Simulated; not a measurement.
# An O vacancy in wurtzite ZnO, 95 atoms, charge +2

Wanted: path and barrier of the jump (PBEsol and HSE06).

Program: an electronic-structure code, PAW, plane waves. These are calculated values, not measurements.

## (1) The starting cell

95 atoms (48 Zn, 47 O); a = 9.690 Å, b = 11.189 Å, c = 10.429 Å, α = 90.00°, β = 90.00°, γ = 90.00°. All atoms were shaken off their sites by about 0.02 Å along each axis. Defect site 1: (0.500, 0.583, 0.439).

Plan of the steps: (2) PBEsol relaxation at the single k point (¼, ¼, ¼), on 1 × NVIDIA GB200 with 8 threads of Arm Neoverse-V2; (3) HSE06 single point at the single k point (¼, ¼, ¼), on 1 × NVIDIA GB200 with 8 threads of Arm Neoverse-V2; (4) PBEsol band at the single k point (¼, ¼, ¼), on 1 × NVIDIA GB200 with 8 threads of Arm Neoverse-V2; (5) HSE06 single point at the single k point (¼, ¼, ¼), on 1 × NVIDIA GB200 with 8 threads of Arm Neoverse-V2.

## (2) PBEsol relaxation in the fixed cell

Contents of in.yaml:

```yaml
crystal:
  lattice:
    - [9.689772, 0.000000, 0.000000]
    - [0.000000, 11.188785, 0.000000]
    - [0.000000, 0.000000, 10.429038]
  atoms:
    - { symbol: Zn, position: [0.163787, 0.083832, 0.248281] }
    - { symbol: Zn, position: [0.168370, 0.082312, 0.752917] }
    - { symbol: Zn, position: [0.994644, 0.333009, 0.248313] }
    - { symbol: Zn, position: [0.998639, 0.331568, 0.748938] }
    - { symbol: Zn, position: [0.499861, 0.082665, 0.248096] }
    - { symbol: Zn, position: [0.496853, 0.082896, 0.748996] }
    - { symbol: Zn, position: [0.332945, 0.336558, 0.250253] }
    - { symbol: Zn, position: [0.333910, 0.333965, 0.748820] }
    - { symbol: Zn, position: [0.167453, 0.582365, 0.250938] }
    - { symbol: Zn, position: [0.167790, 0.583343, 0.748154] }
    - { symbol: Zn, position: [0.003490, 0.832555, 0.252145] }
    - { symbol: Zn, position: [0.001369, 0.830077, 0.748239] }
    - { symbol: Zn, position: [0.833903, 0.081697, 0.250689] }
    - { symbol: Zn, position: [0.833070, 0.084260, 0.743907] }
    - { symbol: Zn, position: [0.665292, 0.333374, 0.250727] }
    - { symbol: Zn, position: [0.662816, 0.335262, 0.750439] }
    - { symbol: Zn, position: [0.498303, 0.584897, 0.248318] }
    - { symbol: Zn, position: [0.504292, 0.585871, 0.747421] }
    - { symbol: Zn, position: [0.332708, 0.834497, 0.250584] }
    - { symbol: Zn, position: [0.333052, 0.833406, 0.750534] }
    - { symbol: Zn, position: [0.831945, 0.583242, 0.250085] }
    - { symbol: Zn, position: [0.832250, 0.583065, 0.750310] }
    - { symbol: Zn, position: [0.664721, 0.829198, 0.248914] }
    - { symbol: Zn, position: [0.666940, 0.832737, 0.749342] }
    - { symbol: Zn, position: [0.999706, 0.165655, 0.498536] }
    - { symbol: Zn, position: [0.998748, 0.164998, 0.002436] }
    - { symbol: Zn, position: [0.334210, 0.163533, 0.497148] }
    - { symbol: Zn, position: [0.335399, 0.167801, 0.998493] }
    - { symbol: Zn, position: [0.166986, 0.415108, 0.498694] }
    - { symbol: Zn, position: [0.169326, 0.418512, 0.998088] }
    - { symbol: Zn, position: [0.999701, 0.666665, 0.503328] }
    - { symbol: Zn, position: [0.998769, 0.667215, 0.000706] }
    - { symbol: Zn, position: [0.668128, 0.164779, 0.497903] }
    - { symbol: Zn, position: [0.662571, 0.168450, 0.997620] }
    - { symbol: Zn, position: [0.500723, 0.418848, 0.498572] }
    - { symbol: Zn, position: [0.496872, 0.417844, 0.997295] }
    - { symbol: Zn, position: [0.332084, 0.669231, 0.497055] }
    - { symbol: Zn, position: [0.337689, 0.666023, 0.000077] }
    - { symbol: Zn, position: [0.166694, 0.915989, 0.499187] }
    - { symbol: Zn, position: [0.161834, 0.916028, 0.997734] }
    - { symbol: Zn, position: [0.833633, 0.417185, 0.500357] }
    - { symbol: Zn, position: [0.835953, 0.415709, 0.999017] }
    - { symbol: Zn, position: [0.670897, 0.666917, 0.503197] }
    - { symbol: Zn, position: [0.667387, 0.664591, 0.998468] }
    - { symbol: Zn, position: [0.498556, 0.915730, 0.499158] }
    - { symbol: Zn, position: [0.499568, 0.916949, 0.996891] }
    - { symbol: Zn, position: [0.831088, 0.919263, 0.500218] }
    - { symbol: Zn, position: [0.832675, 0.916802, 0.999185] }
    - { symbol: O, position: [0.999094, 0.168865, 0.187943] }
    - { symbol: O, position: [0.000212, 0.164182, 0.688452] }
    - { symbol: O, position: [0.330532, 0.167797, 0.187427] }
    - { symbol: O, position: [0.334873, 0.165874, 0.691927] }
    - { symbol: O, position: [0.169460, 0.415574, 0.186983] }
    - { symbol: O, position: [0.168831, 0.414471, 0.688879] }
    - { symbol: O, position: [0.002819, 0.666071, 0.187459] }
    - { symbol: O, position: [0.000916, 0.670766, 0.691847] }
    - { symbol: O, position: [0.668220, 0.168213, 0.187839] }
    - { symbol: O, position: [0.667981, 0.167399, 0.687576] }
    - { symbol: O, position: [0.500543, 0.414428, 0.186895] }
    - { symbol: O, position: [0.500823, 0.414190, 0.686461] }
    - { symbol: O, position: [0.331842, 0.666533, 0.186108] }
    - { symbol: O, position: [0.337490, 0.663418, 0.691951] }
    - { symbol: O, position: [0.166848, 0.916657, 0.190072] }
    - { symbol: O, position: [0.161123, 0.913874, 0.686721] }
    - { symbol: O, position: [0.829860, 0.413198, 0.189891] }
    - { symbol: O, position: [0.830746, 0.415394, 0.693911] }
    - { symbol: O, position: [0.667699, 0.666853, 0.185682] }
    - { symbol: O, position: [0.663965, 0.666882, 0.689786] }
    - { symbol: O, position: [0.496679, 0.916333, 0.189660] }
    - { symbol: O, position: [0.498748, 0.917297, 0.690372] }
    - { symbol: O, position: [0.829466, 0.916215, 0.188784] }
    - { symbol: O, position: [0.833378, 0.919101, 0.686830] }
    - { symbol: O, position: [0.163209, 0.082759, 0.435837] }
    - { symbol: O, position: [0.165861, 0.082562, 0.936655] }
    - { symbol: O, position: [0.002264, 0.334328, 0.441889] }
    - { symbol: O, position: [0.997854, 0.333260, 0.940851] }
    - { symbol: O, position: [0.500799, 0.082077, 0.439150] }
    - { symbol: O, position: [0.500733, 0.083274, 0.937504] }
    - { symbol: O, position: [0.334670, 0.331677, 0.437039] }
    - { symbol: O, position: [0.335027, 0.338465, 0.935432] }
    - { symbol: O, position: [0.168010, 0.585329, 0.436456] }
    - { symbol: O, position: [0.165240, 0.583041, 0.937019] }
    - { symbol: O, position: [0.003039, 0.828001, 0.440053] }
    - { symbol: O, position: [0.999949, 0.831295, 0.936450] }
    - { symbol: O, position: [0.835381, 0.081429, 0.439200] }
    - { symbol: O, position: [0.831448, 0.087603, 0.937007] }
    - { symbol: O, position: [0.666611, 0.332306, 0.437179] }
    - { symbol: O, position: [0.667592, 0.334906, 0.937917] }
    - { symbol: O, position: [0.501671, 0.584288, 0.936344] }
    - { symbol: O, position: [0.331966, 0.833395, 0.436583] }
    - { symbol: O, position: [0.332901, 0.832778, 0.937589] }
    - { symbol: O, position: [0.833099, 0.579770, 0.435479] }
    - { symbol: O, position: [0.834866, 0.587820, 0.941055] }
    - { symbol: O, position: [0.661628, 0.830706, 0.441493] }
    - { symbol: O, position: [0.666127, 0.835578, 0.939620] }
  symmetry: { detect: false }
kpoints:
  mp_grid: { grid: [1, 1, 1], shift: [0.25, 0.25, 0.25] }
hamiltonian:
  xc: pbesol
total_charge: 2
scf:
  occupations: { method: fermi_dirac, width: 0.01 }
relax:
  f_tol: 0.03
  max_steps: 80
  escape_saddle: false
  adjacent_minimum: "off"
output:
  forces: true
  eigenvalues: true
  populations: true
  charged_corrections: { epsilon: 8.3 }
```

Launch:

```console
$ dft run in.yaml --threads 8 --pin off --max-ram 118750MiB --runs-dir r --events-out ev --progress --plain --backend cuda --devices 0, --max-vram 170GiB
```

The log of this run was not kept. Its report gave:

| item | value |
| --- | --- |
| plane waves | 22135 |
| k points | 1 |
| bands | 523 |
| electrons | 856 |
| SCF iterations of the last step | 4 |
| free energy (eV) | -183876.1674 |
| E at zero smearing (eV) | -183876.1674 |
| Fermi energy (eV) | 7.882 |
| largest force (eV/Å) | 0.017 on atom 4 |
| monopole term (eV) | 0.940 |

Wall time 6.1 s (1 × NVIDIA GB200 with 8 threads of Arm Neoverse-V2, shared host); peak host memory 2 GiB.

Recorded steps of the relaxation:

| accepted step | energy change (eV) | largest force component (eV/Å) | SCF cycles |
| --- | --- | --- | --- |
| 1 | 0.000 | 1.261 | 10 |
| 2 | -0.925 | 1.146 | 7 |
| 3 | -1.943 | 0.349 | 8 |
| 4 | -2.091 | 0.195 | 8 |
| 5 | -2.115 | 0.170 | 8 |
| 6 | -2.132 | 0.014 | 6 |
| 7 | -2.132 | 0.014 | 4 |

Largest shifts, less the median shift:

| atom | shift (Å) | dx | dy | dz |
| --- | --- | --- | --- | --- |
| Zn35 | 0.495 | -0.010 | -0.466 | 0.169 |
| Zn17 | 0.477 | 0.014 | -0.026 | -0.476 |
| Zn37 | 0.430 | -0.342 | 0.187 | 0.184 |
| Zn43 | 0.391 | 0.305 | 0.213 | 0.120 |
| Zn38 | 0.107 | -0.088 | 0.030 | -0.052 |
| O80 | 0.093 | -0.034 | -0.074 | 0.044 |
| Zn16 | 0.091 | 0.074 | -0.049 | 0.019 |
| Zn36 | 0.084 | 0.027 | -0.077 | -0.021 |

Neighbours of the vacant site, before and after:

| atom | before (Å) | after (Å) | own shift (Å) |
| --- | --- | --- | --- |
| Zn43 | 2.017 | 2.410 | 0.395 |
| Zn37 | 1.985 | 2.415 | 0.433 |
| Zn35 | 1.943 | 2.435 | 0.492 |
| Zn17 | 1.986 | 2.460 | 0.474 |
| O92 | 3.228 | 3.209 | 0.035 |
| O67 | 3.237 | 3.212 | 0.040 |
| O61 | 3.235 | 3.214 | 0.035 |
| O81 | 3.217 | 3.215 | 0.045 |

At the single k point (¼, ¼, ¼) the filled levels end at 7.090 eV and the empty ones begin at 8.674 eV, a spacing of 1.58 eV.

## (3) HSE06 single point

Contents of in.yaml:

```yaml
crystal:
  lattice:
    - [9.689772, 0.000000, 0.000000]
    - [0.000000, 11.188785, 0.000000]
    - [0.000000, 0.000000, 10.429038]
  atoms:
    - { symbol: Zn, position: [0.165441, 0.083523, 0.246070] }
    - { symbol: Zn, position: [0.166152, 0.082860, 0.748398] }
    - { symbol: Zn, position: [0.999836, 0.332549, 0.248332] }
    - { symbol: Zn, position: [0.999858, 0.331805, 0.749425] }
    - { symbol: Zn, position: [0.499858, 0.083704, 0.248355] }
    - { symbol: Zn, position: [0.499906, 0.084491, 0.749127] }
    - { symbol: Zn, position: [0.331444, 0.331526, 0.247288] }
    - { symbol: Zn, position: [0.329197, 0.331271, 0.752553] }
    - { symbol: Zn, position: [0.165554, 0.582149, 0.247088] }
    - { symbol: Zn, position: [0.163396, 0.581100, 0.752745] }
    - { symbol: Zn, position: [0.999858, 0.833566, 0.248295] }
    - { symbol: Zn, position: [0.999890, 0.833178, 0.748737] }
    - { symbol: Zn, position: [0.834274, 0.083550, 0.246085] }
    - { symbol: Zn, position: [0.833613, 0.082903, 0.748414] }
    - { symbol: Zn, position: [0.668228, 0.331585, 0.247275] }
    - { symbol: Zn, position: [0.670532, 0.331308, 0.752564] }
    - { symbol: Zn, position: [0.499809, 0.582991, 0.202897] }
    - { symbol: Zn, position: [0.499889, 0.582804, 0.753159] }
    - { symbol: Zn, position: [0.332789, 0.835594, 0.247109] }
    - { symbol: Zn, position: [0.333672, 0.837348, 0.752571] }
    - { symbol: Zn, position: [0.834127, 0.582187, 0.247149] }
    - { symbol: Zn, position: [0.836418, 0.581169, 0.752787] }
    - { symbol: Zn, position: [0.666932, 0.835643, 0.247178] }
    - { symbol: Zn, position: [0.666176, 0.837406, 0.752608] }
    - { symbol: Zn, position: [0.999721, 0.168397, 0.498576] }
    - { symbol: Zn, position: [0.999698, 0.166505, 0.997401] }
    - { symbol: Zn, position: [0.329863, 0.162278, 0.498310] }
    - { symbol: Zn, position: [0.332339, 0.164756, 0.999118] }
    - { symbol: Zn, position: [0.165220, 0.414772, 0.501116] }
    - { symbol: Zn, position: [0.165028, 0.415485, 0.000290] }
    - { symbol: Zn, position: [0.999664, 0.664691, 0.497879] }
    - { symbol: Zn, position: [0.999750, 0.667582, 0.000814] }
    - { symbol: Zn, position: [0.669523, 0.162241, 0.498274] }
    - { symbol: Zn, position: [0.667080, 0.164729, 0.999144] }
    - { symbol: Zn, position: [0.499723, 0.377651, 0.515021] }
    - { symbol: Zn, position: [0.499707, 0.411378, 0.995539] }
    - { symbol: Zn, position: [0.296920, 0.686333, 0.514954] }
    - { symbol: Zn, position: [0.328677, 0.669168, 0.995377] }
    - { symbol: Zn, position: [0.162643, 0.920397, 0.498153] }
    - { symbol: Zn, position: [0.164584, 0.917579, 0.998947] }
    - { symbol: Zn, position: [0.834132, 0.414749, 0.501156] }
    - { symbol: Zn, position: [0.834342, 0.415539, 0.000285] }
    - { symbol: Zn, position: [0.702408, 0.686364, 0.514978] }
    - { symbol: Zn, position: [0.670726, 0.669190, 0.995455] }
    - { symbol: Zn, position: [0.499639, 0.919380, 0.500666] }
    - { symbol: Zn, position: [0.499692, 0.918510, 0.000132] }
    - { symbol: Zn, position: [0.836716, 0.920410, 0.498143] }
    - { symbol: Zn, position: [0.834855, 0.917545, 0.998966] }
    - { symbol: O, position: [0.999887, 0.167235, 0.186576] }
    - { symbol: O, position: [0.999888, 0.166126, 0.687191] }
    - { symbol: O, position: [0.333234, 0.165970, 0.188281] }
    - { symbol: O, position: [0.333133, 0.166924, 0.686918] }
    - { symbol: O, position: [0.166701, 0.416473, 0.189313] }
    - { symbol: O, position: [0.166452, 0.416647, 0.688994] }
    - { symbol: O, position: [0.999881, 0.666539, 0.190045] }
    - { symbol: O, position: [0.999947, 0.665993, 0.686653] }
    - { symbol: O, position: [0.666519, 0.165997, 0.188299] }
    - { symbol: O, position: [0.666655, 0.166947, 0.686886] }
    - { symbol: O, position: [0.499840, 0.414487, 0.189266] }
    - { symbol: O, position: [0.499868, 0.416394, 0.692285] }
    - { symbol: O, position: [0.331600, 0.667830, 0.189173] }
    - { symbol: O, position: [0.333492, 0.666573, 0.692414] }
    - { symbol: O, position: [0.165932, 0.916429, 0.188198] }
    - { symbol: O, position: [0.166860, 0.915654, 0.686711] }
    - { symbol: O, position: [0.833032, 0.416518, 0.189302] }
    - { symbol: O, position: [0.833299, 0.416689, 0.689021] }
    - { symbol: O, position: [0.668126, 0.667852, 0.189301] }
    - { symbol: O, position: [0.666329, 0.666639, 0.692541] }
    - { symbol: O, position: [0.499876, 0.916753, 0.189216] }
    - { symbol: O, position: [0.499902, 0.917009, 0.688656] }
    - { symbol: O, position: [0.833849, 0.916449, 0.188216] }
    - { symbol: O, position: [0.832972, 0.915701, 0.686731] }
    - { symbol: O, position: [0.164326, 0.083800, 0.435743] }
    - { symbol: O, position: [0.166098, 0.083036, 0.937030] }
    - { symbol: O, position: [0.999663, 0.334488, 0.437725] }
    - { symbol: O, position: [0.999654, 0.333232, 0.937960] }
    - { symbol: O, position: [0.499664, 0.084546, 0.438096] }
    - { symbol: O, position: [0.499709, 0.083872, 0.937758] }
    - { symbol: O, position: [0.331571, 0.332823, 0.437575] }
    - { symbol: O, position: [0.331581, 0.332292, 0.939939] }
    - { symbol: O, position: [0.168217, 0.581432, 0.437671] }
    - { symbol: O, position: [0.165171, 0.582506, 0.940148] }
    - { symbol: O, position: [0.999708, 0.831074, 0.438321] }
    - { symbol: O, position: [0.999729, 0.832580, 0.937455] }
    - { symbol: O, position: [0.835094, 0.083858, 0.435756] }
    - { symbol: O, position: [0.833306, 0.083018, 0.937048] }
    - { symbol: O, position: [0.667782, 0.332821, 0.437542] }
    - { symbol: O, position: [0.667804, 0.332282, 0.939938] }
    - { symbol: O, position: [0.499711, 0.583018, 0.944176] }
    - { symbol: O, position: [0.333734, 0.835200, 0.437540] }
    - { symbol: O, position: [0.332984, 0.834898, 0.939956] }
    - { symbol: O, position: [0.831134, 0.581433, 0.437715] }
    - { symbol: O, position: [0.834232, 0.582595, 0.940195] }
    - { symbol: O, position: [0.665613, 0.835313, 0.437601] }
    - { symbol: O, position: [0.666430, 0.834923, 0.940005] }
  symmetry: { detect: false }
kpoints:
  mp_grid: { grid: [1, 1, 1], shift: [0.25, 0.25, 0.25] }
hamiltonian:
  xc: hse06
total_charge: 2
scf:
  occupations: { method: fermi_dirac, width: 0.01 }
output:
  forces: true
  eigenvalues: true
  populations: true
  charged_corrections: { epsilon: 8.3 }
  eigenstates: { kpoints: [[0.25, 0.25, 0.25]], e_range: [-6.0, 6.0], localisation: true }
```

Launch:

```console
$ dft run in.yaml --threads 8 --pin off --max-ram 118750MiB --runs-dir r --events-out ev --progress --plain --backend cuda --devices 0, --max-vram 170GiB
```

Only the run's report was kept, not its log:

| item | value |
| --- | --- |
| plane waves | 22135 |
| k points | 1 |
| bands | 523 |
| electrons | 856 |
| SCF iterations | 21 |
| outer exchange loops | 3 |
| free energy (eV) | -186009.2467 |
| E at zero smearing (eV) | -186009.2467 |
| Fermi energy (eV) | 7.557 |
| largest force (eV/Å) | 0.138 on atom 94 |
| monopole term (eV) | 0.940 |

Run time: 36 s. Hardware: 1 × NVIDIA GB200 with 8 threads of Arm Neoverse-V2, shared host; peak host memory 4.7 GiB.

Top filled level 5.965 eV, lowest empty level 9.149 eV: 3.18 eV apart at the single k point (¼, ¼, ¼).

The states next to the gap (eigenstates.tsv), from the top filled level:

| level (eV) | spin | filling | atoms sharing it | main element | its share | largest atom |
| --- | --- | --- | --- | --- | --- | --- |
| -0.37 | both | 2.00 | 59.1 | O | 0.72 | – |
| -0.34 | both | 2.00 | 65.5 | O | 0.73 | – |
| -0.33 | both | 2.00 | 59.1 | O | 0.73 | – |
| -0.28 | both | 2.00 | 62.3 | O | 0.72 | – |
| -0.27 | both | 2.00 | 65.7 | O | 0.72 | – |
| -0.07 | both | 2.00 | 59.8 | O | 0.74 | – |
| 0.00 | both | 2.00 | 58.6 | O | 0.73 | – |
| 3.18 | both | 0.00 | 48.9 | Zn | 0.53 | – |

The largest force by HSE06 is 0.14 eV/Å, on O94: the geometry is not this level's minimum.

## (4) The band

Contents of in.yaml:

```yaml
crystal:
  lattice:
    - [9.689772, 0.000000, 0.000000]
    - [0.000000, 11.188785, 0.000000]
    - [0.000000, 0.000000, 10.429038]
  atoms:
    - { symbol: Zn, position: [0.165441, 0.083523, 0.246070] }
    - { symbol: Zn, position: [0.166152, 0.082860, 0.748398] }
    - { symbol: Zn, position: [0.999836, 0.332549, 0.248332] }
    - { symbol: Zn, position: [0.999858, 0.331805, 0.749425] }
    # ... 12 atom lines left out here ...
    - { symbol: Zn, position: [0.499809, 0.582991, 0.202897] }
    # ... 17 atom lines left out here ...
    - { symbol: Zn, position: [0.499723, 0.377651, 0.515021] }
    # ... 1 atom line left out here ...
    - { symbol: Zn, position: [0.296920, 0.686333, 0.514954] }
    # ... 5 atom lines left out here ...
    - { symbol: Zn, position: [0.702408, 0.686364, 0.514978] }
    # ... 16 atom lines left out here ...
    - { symbol: O, position: [0.499868, 0.416394, 0.692285] }
    # ... 1 atom line left out here ...
    - { symbol: O, position: [0.333492, 0.666573, 0.692414] }
    # ... 5 atom lines left out here ...
    - { symbol: O, position: [0.666329, 0.666639, 0.692541] }
    # ... 12 atom lines left out here ...
    - { symbol: O, position: [0.168217, 0.581432, 0.437671] }
    # ... 12 atom lines left out here ...
    - { symbol: O, position: [0.665613, 0.835313, 0.437601] }
    # ... 1 atom line left out here ...
  symmetry: { detect: false }
kpoints:
  mp_grid: { grid: [1, 1, 1], shift: [0.25, 0.25, 0.25] }
hamiltonian:
  xc: pbesol
total_charge: 2
scf:
  occupations: { method: fermi_dirac, width: 0.01 }
neb:
  images: 5
  f_tol: 0.06
  max_iterations: 90
  relax_end_points: true
  final_atoms:
    - { symbol: Zn, position: [0.165441, 0.083523, 0.246070] }
    - { symbol: Zn, position: [0.166152, 0.082860, 0.748398] }
    - { symbol: Zn, position: [0.999836, 0.332549, 0.248332] }
    - { symbol: Zn, position: [0.999858, 0.331805, 0.749425] }
    # ... 12 atom lines left out here ...
    - { symbol: Zn, position: [0.499809, 0.582991, 0.202897] }
    # ... 17 atom lines left out here ...
    - { symbol: Zn, position: [0.499723, 0.377651, 0.515021] }
    # ... 1 atom line left out here ...
    - { symbol: Zn, position: [0.296920, 0.686333, 0.514954] }
    # ... 5 atom lines left out here ...
    - { symbol: Zn, position: [0.702408, 0.686364, 0.514978] }
    # ... 16 atom lines left out here ...
    - { symbol: O, position: [0.499868, 0.416394, 0.692285] }
    # ... 1 atom line left out here ...
    - { symbol: O, position: [0.333492, 0.666573, 0.692414] }
    # ... 5 atom lines left out here ...
    - { symbol: O, position: [0.666329, 0.666639, 0.692541] }
    # ... 12 atom lines left out here ...
    - { symbol: O, position: [0.500000, 0.583330, 0.438730] }
    # ... 12 atom lines left out here ...
    - { symbol: O, position: [0.665613, 0.835313, 0.437601] }
    # ... 1 atom line left out here ...
```

Launch:

```console
$ dft run in.yaml --threads 8 --pin off --max-ram 118750MiB --runs-dir r --events-out ev --progress --plain --backend cuda --devices 0, --max-vram 170GiB
```

The log of this run was not kept. Its report gave:

| item | value |
| --- | --- |
| plane waves | 22135 |
| k points | 1 |
| bands | 523 |
| electrons | 856 |
| SCF iterations of the last step | 7 |
| free energy (eV) | -183874.7907 |
| E at zero smearing (eV) | -183874.7907 |
| Fermi energy (eV) | 7.806 |
| largest force (eV/Å) | 0.038 on atom 79 |

It took 41 s on 1 × NVIDIA GB200 with 8 threads of Arm Neoverse-V2, shared host; peak host memory 2.8 GiB.

Images of the final band:

| image | path (Å) | energy (eV) | O81: x | y | z (Å) |
| --- | --- | --- | --- | --- | --- |
| 0 | 0.00 | 0.000 | 1.630 | 6.506 | 4.565 |
| 1 | 0.69 | 0.586 | 2.117 | 6.345 | 4.460 |
| 2 | 1.38 | 1.117 | 2.665 | 6.150 | 4.327 |
| 3 | 2.08 | 1.377 | 3.227 | 6.047 | 4.299 |
| 4 | 2.77 | 1.117 | 3.789 | 6.150 | 4.328 |
| 5 | 3.46 | 0.584 | 4.337 | 6.344 | 4.461 |
| 6 | 4.15 | 0.000 | 4.824 | 6.506 | 4.565 |

At the highest image the nearest atoms to O81 are Zn37 at 1.86 Å, Zn29 at 2.23 Å, Zn35 at 2.23 Å, Zn17 at 2.35 Å, Zn9 at 2.35 Å.

The barrier read from these images is 1.38 eV, at the single k point (¼, ¼, ¼) in a cell of 95 atoms.

(Continued in part 2 of 2.)
